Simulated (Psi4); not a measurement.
# CHBFO+ (SMILES [O+]#CBF): SVWN5/def2-SVPD

What is the vertical electron affinity of CHBFO+ at SVWN5/def2-SVPD? 

The calculation is run with Psi4 1.11.

2 further runs of the same task are left out: 2 set aside as unsound or not needed.

## (1) Starting point

The species is CHBFO+ (5 atoms), meant as a singlet with charge +1. As SMILES, `[O+]#CBF`. The coordinates come from a GFN2-xTB relaxation.

Bond lengths: O1–C2 1.103 Å, C2–B3 1.597 Å, B3–F4 1.267 Å, B3–H5 1.177 Å. Angles: O1–C2–B3 170.6°, C2–B3–F4 119.5°, C2–B3–H5 115.9°, F4–B3–H5 124.6°.

## (2) Energy and forces at SVWN5/def2-SVPD

chbfo.inp

```
memory 1.6 GB

molecule {
  1 1
  O      0.493970    -1.218080     1.588380
  C      0.146750    -0.620160     0.729320
  B     -0.132910     0.380610    -0.483230
  F     -1.214410     0.281190    -1.136490
  H      0.706590     1.176430    -0.697970
  symmetry c1
}

set basis def2-SVPD
set reference rks
set puream true
set e_convergence 1e-09
set d_convergence 1e-08
set scf_type pk
set dft_radial_points 99
set dft_spherical_points 590

energy_value, wavefunction = gradient('scf', dft_functional={"name": "SVWN5", "x_functionals": {"LDA_X": {}}, "c_functionals": {"LDA_C_VWN": {}}}, return_wfn=True)
oeprop(wavefunction, 'MULLIKEN_CHARGES', 'WIBERG_LOWDIN_INDICES', 'QUADRUPOLE')
print_variables()
```

Command:

```bash
$ psi4 -i chbfo.inp -o chbfo.out -n 1
```

chbfo.out:

```text
Psi4 1.11 release

  Memory set to   1.490 GiB by Python driver.

gradient() will perform analytic gradient computation.

   => Loading Basis Set <=

    Name: DEF2-SVPD
    Role: ORBITAL
    Keyword: BASIS

         ---------------------------------------------------------
                                   SCF
                              RKS Reference
                        1 Threads,   1525 MiB Core
         ---------------------------------------------------------

  ==> Geometry <==

    Molecular point group: c1
    Full point group: C1

    Geometry (in Angstrom), charge = 1, multiplicity = 1:

       Center              X                  Y                   Z               Mass
    ------------   -----------------  -----------------  -----------------  -----------------
         O            0.733943952650    -0.943434444847     1.477503211083    15.994914619570
         C            0.386723952650    -0.345514444847     0.618443211083    12.000000000000
         B            0.107063952650     0.655255555153    -0.594106788917    11.009305360000
         F           -0.974436047350     0.555835555153    -1.247366788917    18.998403162730
         H            0.946563952650     1.451075555153    -0.808846788917     1.007825032230

  Running in c1 symmetry.

  Rotational constants: A =      2.03416  B =      0.13684  C =      0.12822 [cm^-1]
  Rotational constants: A =  60982.65048  B =   4102.36273  C =   3843.79671 [MHz]
  Nuclear repulsion =   88.964122946077723

  Charge       = 1
  Multiplicity = 1
  Electrons    = 28
  Nalpha       = 14
  Nbeta        = 14

  ==> Algorithm <==

  SCF Algorithm Type is PK.
  DIIS enabled.
  MOM disabled.
  Fractional occupation disabled.
  Guess Type is SAD.
  Energy threshold   = 1.00e-09
  Density threshold  = 1.00e-08
  Integral threshold = 1.00e-12

  ==> Primary Basis <==

  Basis Set: DEF2-SVPD
    Blend: DEF2-SVPD
    Number of shells: 38
    Number of basis functions: 94
    Number of Cartesian functions: 102
    Spherical Harmonics?: true
    Max angular momentum: 2

  ==> DFT Potential <==

   => LibXC <=

    Version 7.1.2

   => Composite Functional: SVWN5 <=

    Slater exchange
    Vosko, Wilk & Nusair (VWN5)

    Deriv               =              1
    GGA                 =          FALSE
    Meta                =          FALSE

    Exchange Hybrid     =          FALSE
    MP2 Hybrid          =          FALSE

   => Exchange Functionals <=

    1.0000         XC_LDA_X

   => Correlation Functionals <=

    1.0000     XC_LDA_C_VWN

   => LibXC Density Thresholds  <==

    XC_LDA_C_VWN:  1.00E-15
    XC_LDA_X:  1.00E-15

   => Molecular Quadrature <=

    Radial Scheme          =       TREUTLER
    Pruning Scheme         =           NONE
    Nuclear Scheme         =       TREUTLER

    Blocking Scheme        =         OCTREE
    BS radius alpha        =              1
    Pruning alpha          =              1
    Radial Points          =             99
    Spherical Points       =            590
    Total Points           =         283457
    Total Blocks           =           2103
    Max Points             =            256
    Max Functions          =             93
    Weights Tolerance      =       1.00E-15

  ==> Integral Setup <==

  Using in-core PK algorithm.
   Calculation information:
      Number of atoms:                   5
      Number of AO shells:              38
      Number of primitives:             64
      Number of atomic orbitals:       102
      Number of basis functions:        94

      Integral cutoff                 1.00e-12
      Number of threads:                 1

  Performing in-core PK
  Using 19940690 doubles for integral storage.
  We computed 266118 shell quartets total.
  Whereas there are 274911 unique shell quartets.

  ==> DiskJK: Disk-Based J/K Matrices <==

    J tasked:                  Yes
    K tasked:                   No
    wK tasked:                  No
    Memory [MiB]:              970
    Schwarz Cutoff:          1E-12

  Cached 100.0% of DFT collocation blocks in 0.169 [GiB].

  Minimum eigenvalue in the overlap matrix is 1.8018373955E-04.
  Reciprocal condition number of the overlap matrix is 2.4516380768E-05.
    Using symmetric orthogonalization.

  ==> Pre-Iterations <==

  SCF Guess: Superposition of Atomic Densities via on-the-fly atomic UHF (no occupation information).

   -------------------------
    Irrep   Nso     Nmo
   -------------------------
     A         94      94
   -------------------------
    Total      94      94
   -------------------------

  ==> Iterations <==

                        Total Energy        Delta E     RMS |[F,P]|

   @RKS iter SAD:  -236.29314880679007   -2.36293e+02   0.00000e+00
   @RKS iter   1:  -236.27763726557285    1.55115e-02   4.52309e-03 DIIS/ADIIS
   @RKS iter   2:  -236.05158942640503    2.26048e-01   9.76880e-03 DIIS/ADIIS
   @RKS iter   3:  -236.32139842348226   -2.69809e-01   2.52388e-03 DIIS/ADIIS
   @RKS iter   4:  -236.34298755355772   -2.15891e-02   1.12668e-03 DIIS/ADIIS
   @RKS iter   5:  -236.34683804439547   -3.85049e-03   2.08191e-04 DIIS/ADIIS
   @RKS iter   6:  -236.34698669631044   -1.48652e-04   4.29769e-05 DIIS
   @RKS iter   7:  -236.34699369133273   -6.99502e-06   9.69949e-06 DIIS
   @RKS iter   8:  -236.34699412113412   -4.29801e-07   1.61164e-06 DIIS
   @RKS iter   9:  -236.34699413210848   -1.09744e-08   2.39641e-07 DIIS
   @RKS iter  10:  -236.34699413231877   -2.10292e-10   1.88319e-08 DIIS
   @RKS iter  11:  -236.34699413232025   -1.47793e-12   3.27674e-09 DIIS
  Energy and wave function converged.

  ==> Post-Iterations <==

   Electrons on quadrature grid:
      Ntotal   =   27.9999997467 ; deviation = -2.533e-07

    Orbital Energies [Eh]
    ---------------------

    Doubly Occupied:

       1A    -24.399325     2A    -19.048945     3A    -10.247904
       4A     -6.805851     5A     -1.389071     6A     -1.386860
       7A     -0.873505     8A     -0.783213     9A     -0.763919
      10A     -0.761446    11A     -0.751806    12A     -0.696993
      13A     -0.696673    14A     -0.588581

    Virtual:

      15A     -0.446299    16A     -0.398635    17A     -0.278140
      18A     -0.200747    19A     -0.164565    20A     -0.120856
      21A     -0.113799    22A     -0.091186    23A     -0.076065
      24A     -0.060506    25A     -0.058786    26A     -0.045664
      27A     -0.023951    28A      0.004753    29A      0.020609
      30A      0.030289    31A      0.031791    32A      0.039435
      33A      0.064950    34A      0.084104    35A      0.100180
      36A      0.109890    37A      0.123422    38A      0.145710
      39A      0.156660    40A      0.191395    41A      0.203514
      42A      0.237580    43A      0.239458    44A      0.269730
      45A      0.280302    46A      0.290573    47A      0.296679
      48A      0.316658    49A      0.324024    50A      0.367411
      51A      0.406465    52A      0.428067    53A      0.431335
      54A      0.449363    55A      0.464496    56A      0.498523
      57A      0.547761    58A      0.565354    59A      0.612805
      60A      0.635770    61A      0.677438    62A      0.727003
      63A      0.841037    64A      0.908330    65A      0.942666
      66A      1.054072    67A      1.117471    68A      1.144608
      69A      1.154652    70A      1.198298    71A      1.235691
      72A      1.257834    73A      1.346914    74A      1.363160
      75A      1.380395    76A      1.492982    77A      1.565137
      78A      1.589984    79A      1.642494    80A      1.661670
      81A      1.694869    82A      1.912839    83A      2.321200
      84A      2.397283    85A      2.408213    86A      2.498286
      87A      2.858747    88A      2.871766    89A      2.962845
      90A      2.987014    91A      3.060278    92A      3.275878
      93A      3.470882    94A      3.556476

    Final Occupation by Irrep:
              A
    DOCC [    14 ]
    NA   [    14 ]
    NB   [    14 ]

  @RKS Final Energy:  -236.34699413232025

   => Energetics <=

    Nuclear Repulsion Energy =             88.9641229460777225
    One-Electron Energy =                -494.0576005281716334
    Two-Electron Energy =                 195.3859889557034251
    DFT Exchange-Correlation Energy =     -26.6395055059297690
    Empirical Dispersion Energy =           0.0000000000000000
    VV10 Nonlocal Energy =                  0.0000000000000000
    Total Energy =                       -236.3469941323202477

Computation Completed

Properties will be evaluated at   0.000000,   0.000000,   0.000000 [a0]

Properties computed using the SCF density matrix

 Multipole Moments:

 ------------------------------------------------------------------------------------
     Multipole            Electronic (a.u.)      Nuclear  (a.u.)        Total (a.u.)
 ------------------------------------------------------------------------------------

 L = 1.  Multiply by 2.5417464519 to convert [e a0] to [Debye]
 Dipole X            :         -1.0209592            1.7080377            0.6870785
 Dipole Y            :         -0.1104675            0.2065680            0.0961006
 Dipole Z            :         -0.6161142            0.9921121            0.3759979
 Magnitude           :                                                    0.7891049

 ------------------------------------------------------------------------------------

	total time  =         15 seconds =       0.25 minutes

         ------------------------------------------------------------
                                   SCF GRAD
         ------------------------------------------------------------

  ==> Geometry <==

    Molecular point group: c1
    Full point group: C1

    Geometry (in Angstrom), charge = 1, multiplicity = 1:

       Center              X                  Y                   Z               Mass
    ------------   -----------------  -----------------  -----------------  -----------------
         O            0.733943952650    -0.943434444847     1.477503211083    15.994914619570
         C            0.386723952650    -0.345514444847     0.618443211083    12.000000000000
         B            0.107063952650     0.655255555153    -0.594106788917    11.009305360000
         F           -0.974436047350     0.555835555153    -1.247366788917    18.998403162730
         H            0.946563952650     1.451075555153    -0.808846788917     1.007825032230

  Nuclear repulsion =   88.964122946077723

  ==> Basis Set <==

  Basis Set: DEF2-SVPD
    Blend: DEF2-SVPD
    Number of shells: 38
    Number of basis functions: 94
    Number of Cartesian functions: 102
    Spherical Harmonics?: true
    Max angular momentum: 2

  ==> DirectJKGrad: Integral-Direct SCF Gradients <==

    Gradient:                    1
    J tasked:                  Yes
    K tasked:                   No
    wK tasked:                  No
    Integrals threads:           1
    Schwarz Cutoff:          1E-12

  ==> DFT Potential <==

   => LibXC <=

    Version 7.1.2

   => Composite Functional: SVWN5 <=

    Slater exchange
    Vosko, Wilk & Nusair (VWN5)

    Deriv               =              1
    GGA                 =          FALSE
    Meta                =          FALSE

    Exchange Hybrid     =          FALSE
    MP2 Hybrid          =          FALSE

   => Exchange Functionals <=

    1.0000         XC_LDA_X

   => Correlation Functionals <=

    1.0000     XC_LDA_C_VWN

   => LibXC Density Thresholds  <==

    XC_LDA_C_VWN:  1.00E-15
    XC_LDA_X:  1.00E-15

   => Molecular Quadrature <=

    Radial Scheme          =       TREUTLER
    Pruning Scheme         =           NONE
    Nuclear Scheme         =       TREUTLER

    Blocking Scheme        =         OCTREE
    BS radius alpha        =              1
    Pruning alpha          =              1
    Radial Points          =             99
    Spherical Points       =            590
    Total Points           =         283457
    Total Blocks           =           2103
    Max Points             =            256
    Max Functions          =             93
    Weights Tolerance      =       1.00E-15

  -Total Gradient:
     Atom            X                  Y                   Z
    ------   -----------------  -----------------  -----------------
       1       -0.013967273741     0.024953458942    -0.035343534392
       2        0.012785152647    -0.014448456086     0.023843832473
       3        0.006514881345    -0.007522480639     0.011963159640
       4        0.010139142579     0.006689211600     0.000462450838
       5       -0.015448422544    -0.009677794152    -0.000904886338

	total time  =         10 seconds =       0.17 minutes

Properties will be evaluated at   0.000000,   0.000000,   0.000000 [a0]
OEProp: No title given, name of density matrix used for the following properties is 'SCF density'

 Multipole Moments:

 ------------------------------------------------------------------------------------
     Multipole            Electronic (a.u.)      Nuclear  (a.u.)        Total (a.u.)
 ------------------------------------------------------------------------------------

 L = 1.  Multiply by 2.5417464519 to convert [e a0] to [Debye]
 Dipole X            :         -1.0209592            1.7080377            0.6870785
 Dipole Y            :         -0.1104675            0.2065680            0.0961006
 Dipole Z            :         -0.6161142            0.9921121            0.3759979
 Magnitude           :                                                    0.7891049

 L = 2.  Multiply by 1.3450342976 to convert [e a0^2] to [Debye ang]
 Quadrupole XX       :        -65.7391439           52.5151850          -13.2239589
 Quadrupole XY       :         33.6569139          -33.8946371           -0.2377232
 Quadrupole XZ       :        -71.1497213           71.2994781            0.1497568
 Quadrupole YY       :        -65.0237328           53.1011189          -11.9226139
 Quadrupole YZ       :         76.4640844          -77.8265003           -1.3624159
 Quadrupole ZZ       :       -140.8104513          129.2058415          -11.6046098
 Traceless XX        :         24.7852987          -25.7588635           -0.9735647
 Traceless YY        :         25.5007098          -25.1729296            0.3277803
 Traceless ZZ        :        -50.2860086           50.9317930            0.6457844

 ------------------------------------------------------------------------------------
  Mulliken Charges: (a.u.)
   Center  Symbol    Alpha    Beta     Spin     Total
       1     O     3.99691  3.99691  0.00000  0.00618
       2     C     2.67657  2.67657  0.00000  0.64685
       3     B     2.45979  2.45979  0.00000  0.08042
       4     F     4.53556  4.53556  0.00000 -0.07113
       5     H     0.33116  0.33116  0.00000  0.33767

   Total alpha = 14.00000, Total beta = 14.00000, Total charge =  1.00000

  Wiberg Bond Indices using Orthogonal Lowdin Orbitals:

  Irrep: 1 Size: 5 x 5

                 1                   2                   3                   4                   5

    1     0.00000000000000     3.25651608560506     0.30488126455215     0.05307976557987     0.03655261381919
    2     3.25651608560506     0.00000000000000     0.90077407928831     0.29631712512620     0.19147566466973
    3     0.30488126455215     0.90077407928831     0.00000000000000     1.99806967889750     0.74759295293933
    4     0.05307976557987     0.29631712512620     1.99806967889750     0.00000000000000     0.20086619024128
    5     0.03655261381919     0.19147566466973     0.74759295293933     0.20086619024128     0.00000000000000

  Atomic Valences:

 #  #
 Irrep: 1
      1:    3.651029729556269
      2:    4.645082954689297
      3:    3.951317975677295
      4:    2.548332759844855
      5:    1.176487421669542

  Variable Map:
  ----------------------------------------------------------------------------
  "CURRENT ENERGY"              =>    -236.346994132320
  "CURRENT REFERENCE ENERGY"    =>    -236.346994132320
  "DD SOLVATION ENERGY"         =>       0.000000000000
  "DFT FUNCTIONAL TOTAL ENERGY" =>    -236.346994132320
  "DFT TOTAL ENERGY"            =>    -236.346994132320
  "DFT VV10 ENERGY"             =>       0.000000000000
  "DFT XC ENERGY"               =>     -26.639505505930
  "GRID ELECTRONS ALPHA"        =>      13.999999873332
  "GRID ELECTRONS BETA"         =>      13.999999873332
  "GRID ELECTRONS TOTAL"        =>      27.999999746665
  "NUCLEAR REPULSION ENERGY"    =>      88.964122946078
  "ONE-ELECTRON ENERGY"         =>    -494.057600528172
  "PCM POLARIZATION ENERGY"     =>       0.000000000000
  "PE ENERGY"                   =>       0.000000000000
  "SCF ITERATION ENERGY"        =>    -236.346994132320
  "SCF ITERATIONS"              =>      11.000000000000
  "SCF TOTAL ENERGY"            =>    -236.346994132320
  "TWO-ELECTRON ENERGY"         =>     195.385988955703
  "XC GRID RADIAL POINTS"       =>      99.000000000000
  "XC GRID SPHERICAL POINTS"    =>     590.000000000000
  "XC GRID TOTAL POINTS"        =>  283457.000000000000

  Array Variable Map:
  ----------------------------------------------------------------------------
  "CURRENT DIPOLE"              =>       0.687078491558 ... 0.375997865191 1 by 3
  "CURRENT GRADIENT"            =>      -0.013967273741 ... -0.000904886338 5 by 3
  "DFT TOTAL GRADIENT"          =>      -0.013967273741 ... -0.000904886338 5 by 3
  "DIPOLE"                      =>       0.687078491558 ... 0.375997865191 1 by 3
  "QUADRUPOLE"                  =>     -13.223958912489 ... -11.604609785765 1 by 6
  "SCF DIPOLE"                  =>       0.687078491558 ... 0.375997865191 1 by 3
  "SCF TOTAL ENERGIES"          =>    -236.293148806790 ... -236.346994132320 1 by 12
  "SCF TOTAL GRADIENT"          =>      -0.013967273741 ... -0.000904886338 5 by 3

    Psi4 run time: 0:00:24.41
```

Run time: 28 s. Hardware: 1 thread of Intel Xeon Platinum 8488C (Sapphire Rapids), shared host; peak memory 0.54 GiB.

[end of part 1 of 2]
